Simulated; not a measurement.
# CH3BrSSn: geometry optimisation

Program: an electronic-structure code. Level of theory: RKS PBE-D4/def2-SVP. These are calculated values, not measurements.

## (1) The system as given

SMILES `C[S][Sn][Br]`, 7 atoms, charge 0, spin multiplicity 1.

Atoms are counted from 1 here; the program's logs count them from 0.

Bond lengths: C1–S2 1.831 Å, C1–H5 1.108 Å, C1–H6 1.107 Å, C1–H7 1.107 Å, S2–Sn3 2.467 Å, Sn3–Br4 2.583 Å. Angles: S2–C1–H5 111.5°, S2–C1–H6 108.4°, S2–C1–H7 108.3°, H5–C1–H6 109.6°, H5–C1–H7 109.7°, H6–C1–H7 109.2°, C1–S2–Sn3 109.9°, S2–Sn3–Br4 99.8°.

Coordinates:

```xyz
7
charge 0, multiplicity 1
C     0.3165    0.9423   -0.0456
S     0.1782   -0.1242   -1.5278
Sn   -0.6226   -2.3650   -0.8765
Br   -0.8561   -2.0253    1.6730
H     0.0520    0.3900    0.8782
H    -0.3657    1.8057   -0.1707
H     1.3592    1.3086    0.0236
```

## (2) Relaxation

The input, input.yaml:

```yaml
crystal:
  periodic: [false, false, false]
  atoms:
    - { symbol: C, position_ang: [0.31645, 0.942318, -0.045555] }
    - { symbol: S, position_ang: [0.178188, -0.12416, -1.527766] }
    - { symbol: Sn, position_ang: [-0.622601, -2.364971, -0.876462] }
    - { symbol: Br, position_ang: [-0.856109, -2.025334, 1.67301] }
    - { symbol: H, position_ang: [0.051953, 0.390003, 0.878239] }
    - { symbol: H, position_ang: [-0.365687, 1.805689, -0.170715] }
    - { symbol: H, position_ang: [1.359207, 1.308555, 0.02355] }
basis:
  gaussian: { orbitals: def2-SVP }
hamiltonian:
  xc: pbe
  dispersion: d4
output:
  forces: true
relax:
  f_tol: 0.003
  max_steps: 120
```

Command:

```bash
> dft run input.yaml --threads 1 --pin off --max-ram 2560MiB --backend cpu --events-out ev --progress --plain --runs-dir out
```

Q: Estimate wall time and peak memory on 1 thread of Arm Neoverse V2, shared host.

About 36 s, with a peak of 0.16 GiB.
